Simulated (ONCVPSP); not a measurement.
# Be, ONCV: a sweep of the qcut of the p channel, part 2 of 2

Aim: generate and test one potential in full, then change the qcut of the p channel and see what happens to hardness, ghosts and transferability.

ONCVPSP 4.0.1; first potential PBEsol, scalar-relativistic. Earlier steps stand in the parts before.

### Step 7. Changed: qcut of the p channel (1/bohr) = 7.8

Be.dat

```
# ATOM AND REFERENCE CONFIGURATION
# atsym  z   nc   nv     iexc    psfile
  Be 4.00    1    1  -116133      upf
#
#   n    l    f
    1    0    2.00
    2    0    1.75
#
# PSEUDOPOTENTIAL AND OPTIMIZATION
# lmax
    1
#
#   l,   rc,      ep,       ncon, nbas, qcut
    0    1.55    0.00    4    8    4.10
    1    1.30    0.46    5    9    7.80
#
# LOCAL POTENTIAL
# lloc, lpopt,  rc(5),   dvloc0
    4    3    1.20    0.00
#
# VANDERBILT-KLEINMAN-BYLANDER PROJECTORs
# l, nproj, debl
    0    2    2.80
    1    2    1.20
#
# MODEL CORE CHARGE
# icmod, fcfact, rcfact
    3    1.75    1.05
#
# LOG DERIVATIVE ANALYSIS
# epsh1, epsh2, depsh
   -2.00    5.00    0.02
#
# OUTPUT GRID
# rlmax, drl
    6.00    0.01
#
# TEST CONFIGURATIONS
# ncnf
    4
# nvcnf
#   n    l    f
    1
    2    0    2.00
#
    1
    2    0    1.00
#
    1
    2    0    1.50
#
    2
    2    0    1.00
    2    1    1.00
#
```

The run is started by

```bash
$ oncvpsp.x < Be.dat > Be.out
```

What the program wrote to Be.out (without the consistency checks and plot data):

```text
ONCVPSP  (Optimized Norm-Conservinng Vanderbilt PSeudopotential)
scalar-relativistic version 4.0.1

[... all-electron levels as in step 2 ...]

Begin loop to  construct optimized pseudo wave functions
and semi-local pseudopoentials for all angular momenta

   Wellstate for l =  0  n =  4
     eigenvalue =   2.5271
     asymptotic potential =   3.0271
     half-point radius =  3.3646

Calculating optimized projector #   1

 for l=   0

    Fraction of norm inside rc  0.172686
    Optimizing pswf for qcut=   4.10 a_B^-1,  ecut=   8.42 Ha
    Residual kinetic energy error=  1.40D-04 Ha

    Energy error per electron        Cutoff
         Ha          eV             Ha
         0.01000     0.27211        3.23
         0.00100     0.02721        6.27
         0.00010     0.00272        9.13
         0.00001     0.00027       26.79

Calculating optimized projector #   2

 for l=   0

    Fraction of norm inside rc  0.119155
    Optimizing pswf for qcut=   4.10 a_B^-1,  ecut=   8.42 Ha
    Residual kinetic energy error=  4.98D-03 Ha

    Energy error per electron        Cutoff
         Ha          eV             Ha
         0.01000     0.27211        7.64
         0.00100     0.02721       24.96
         0.00010     0.00272       92.00
         0.00001     0.00027      107.13

   Wellstate for l =  1  n =  3
     eigenvalue =   0.4600
     asymptotic potential =   0.9600
     half-point radius =  5.0292

   Wellstate for l =  1  n =  3
     eigenvalue =   1.6600
     asymptotic potential =   2.1600
     half-point radius =  2.5018

Calculating optimized projector #   1

 for l=   1

    Fraction of norm inside rc  0.135122
    Optimizing pswf for qcut=   7.80 a_B^-1,  ecut=  30.43 Ha
    Residual kinetic energy error=  3.16D-05 Ha

    Energy error per electron        Cutoff
         Ha          eV             Ha
         0.01000     0.27211       10.08
         0.00100     0.02721       19.09
         0.00010     0.00272       26.72
         0.00001     0.00027       52.82

Calculating optimized projector #   2

 for l=   1

    Fraction of norm inside rc  0.240778
    Optimizing pswf for qcut=   7.80 a_B^-1,  ecut=  30.43 Ha
    Residual kinetic energy error=  1.68D-04 Ha

    Energy error per electron        Cutoff
         Ha          eV             Ha
         0.01000     0.27211       16.60
         0.00100     0.02721       24.98
         0.00010     0.00272       32.20
         0.00001     0.00027       60.06

Construct Vanderbilt / Kleinmman-Bylander projectors

B matrix Hermiticity error, ll=   0
   1   2   -6.6338E-05

  Orthonormal projector coefficients  3.8854E+00  6.6982E-01

B matrix Hermiticity error, ll=   1
   1   2   -3.0425E-05

  Orthonormal projector coefficients -3.6304E+00 -1.0506E+00

Model core correction analysis
  based on d2Exc/dn_idn_j

d2excae - all-electron derivatives

   -5.302830D-02

d2excps - pseudofunction derivatives with no core correction

   -5.457191D-02

rms 2nd derivative error    1.543603E-03

rmatch, rhocmatch    1.0333    0.2505

Teter function model core charge with specified parameters

d2excps - pseudofunction derivatives with core correction

   -5.408819D-02

rms 2nd derivative error    1.059882E-03

Pseudoatom total energy   -0.932448

Diagnostic tests using Vanderbilt-Kleinman-Bylander pseudopotentials
  1 or more projectors used as specified by nproj input data

   l    rcore       rmatch      e in        delta e   norm test  slope test

   0   1.5519534   1.5990740  -0.2729222  -0.0000002   1.0000105   1.0000068
   0   1.5519534   1.5990740   2.5270778   0.0000005   1.0001366   1.0001366

   1   1.3047798   1.3443958   0.4600000   0.0000048   1.0000535   1.0000535
   1   1.3047798   1.3443958   1.6600000   0.0000045   1.0000924   1.0000924

 Testing for bound ghosts
   n   l    E NL Schr. Eq   E Basis Diag.   E Cutoff

   1   0       -0.272922       -0.235622    107.87

   2   1       -0.136389       -0.018940    231.29

 Testing for highly-localized positive-energy ghosts
       l    <radius>/rc     E Basis Diag.   E Cutoff

Test configuration 0

   n   l     f        eae           eps        diff
   1   0  2.0000   -3.96970139
   2   0  1.7500   -0.27292224   -0.27292244   -1.99D-07

    Total energies and differences
      AE_ref= -1.44756795D+01  AE_tst= -1.44756795D+01  dif=  0.00D+00
      PS_ref= -9.32448060D-01  PS_tst= -9.32448060D-01  dif= -4.44D-16
      PSP excitation error=  4.44D-16

Test configuration 1

   n   l     f        eae           eps        diff
   1   0  2.0000   -3.87537489
   2   0  2.0000   -0.20371151   -0.20375522   -4.37D-05

    Total energies and differences
      AE_ref= -1.44756795D+01  AE_tst= -1.45351781D+01  dif= -5.95D-02
      PS_ref= -9.32448060D-01  PS_tst= -9.91953718D-01  dif= -5.95D-02
      PSP excitation error=  7.01D-06

Test configuration 2

   n   l     f        eae           eps        diff
   1   0  2.0000   -4.29861932
   2   0  1.0000   -0.49894035   -0.49827663    6.64D-04

    Total energies and differences
      AE_ref= -1.44756795D+01  AE_tst= -1.41876154D+01  dif=  2.88D-01
      PS_ref= -9.32448060D-01  PS_tst= -6.44558248D-01  dif=  2.88D-01
      PSP excitation error=  1.74D-04

Test configuration 3

   n   l     f        eae           eps        diff
   1   0  2.0000   -4.07196523
   2   0  1.5000   -0.34566437   -0.34556050    1.04D-04

    Total energies and differences
      AE_ref= -1.44756795D+01  AE_tst= -1.43984237D+01  dif=  7.73D-02
      PS_ref= -9.32448060D-01  PS_tst= -8.55203130D-01  dif=  7.72D-02
      PSP excitation error=  1.08D-05

Test configuration 4

   n   l     f        eae           eps        diff
   1   0  2.0000   -3.92792594
   2   0  1.0000   -0.22436276   -0.22446186   -9.91D-05
   2   1  1.0000   -0.09171617   -0.09183080   -1.15D-04

    Total energies and differences
      AE_ref= -1.44756795D+01  AE_tst= -1.44031019D+01  dif=  7.26D-02
      PS_ref= -9.32448060D-01  PS_tst= -8.59902572D-01  dif=  7.25D-02
      PSP excitation error=  3.20D-05
```

Wall time 2.3 s (1 thread, shared host).

Energies count from the reference configuration 2s1.75; the error is all-electron less pseudo.

```csv
valence configuration,charge,ΔE all-electron (eV),error AE − PS (meV)
2s2,0,-1.619,+0.2
2s1,+1,7.839,+4.7
2s1.5,+0.5,2.102,+0.3
2s1 2p1,0,1.975,+0.9
```

Against the first potential, the loose cutoff stays at 6.3 Ha, the largest test error stays at +4.7 meV and there is no bound ghost.

### Step 8. Comparison

What follows sums up all 2 parts.

Cutoffs, loose and tight: the cutoffs (Ha) at which the residual kinetic energy of the hardest occupied pseudo-wave falls to 1 and 0.1 mHa per electron; empty and scattering waves don't count. The number of plane waves in a given cell goes as the cutoff to the power 3/2; it is given for the loose cutoff, relative to the first potential. Test errors are all-electron less pseudo. The phase difference is the largest within 0.5 Ha of zero, over the channels with partial waves.

| qcut of the p channel (1/bohr) | outcome | cutoff, loose | cutoff, tight | plane waves, relative | bound ghosts | largest test error (meV) | phase difference near zero (rad) | swept channel's first wave, loose cutoff |
| --- | --- | --- | --- | --- | --- | --- | --- | --- |
| 6.5 (first) | generated | 6.3 Ha | 9.1 Ha | 1.00 | none | +4.7 | 0.001 | 17 Ha |
| 6.9 | generated | 6.3 Ha | 9.1 Ha | 1.00 | none | +4.7 | 0.001 | 18 Ha |
| 7.8 | generated | 6.3 Ha | 9.1 Ha | 1.00 | none | +4.7 | 0.001 | 19 Ha |

The loose cutoff is 6.3 Ha at 6.5, 6.3 Ha at 6.9 and 6.3 Ha at 7.8. The cutoff of the swept channel's first wave is 17 Ha at 6.5, 18 Ha at 6.9 and 19 Ha at 7.8. The largest test error is 4.7 meV at 6.5, 4.7 meV at 6.9 and 4.7 meV at 7.8. The p channel is empty in the reference atom, so the loose and tight cutoffs don't see it.

The first potential by itself. By total energies transferability is very good: the largest error is 4.7 meV on 7.8 eV, for 2s1. The potential is soft on the atom at that tolerance: the looser tolerance needs 6.3 Ha. That counts occupied waves only; other projectors can need more. No bound ghost shows below the valence levels.
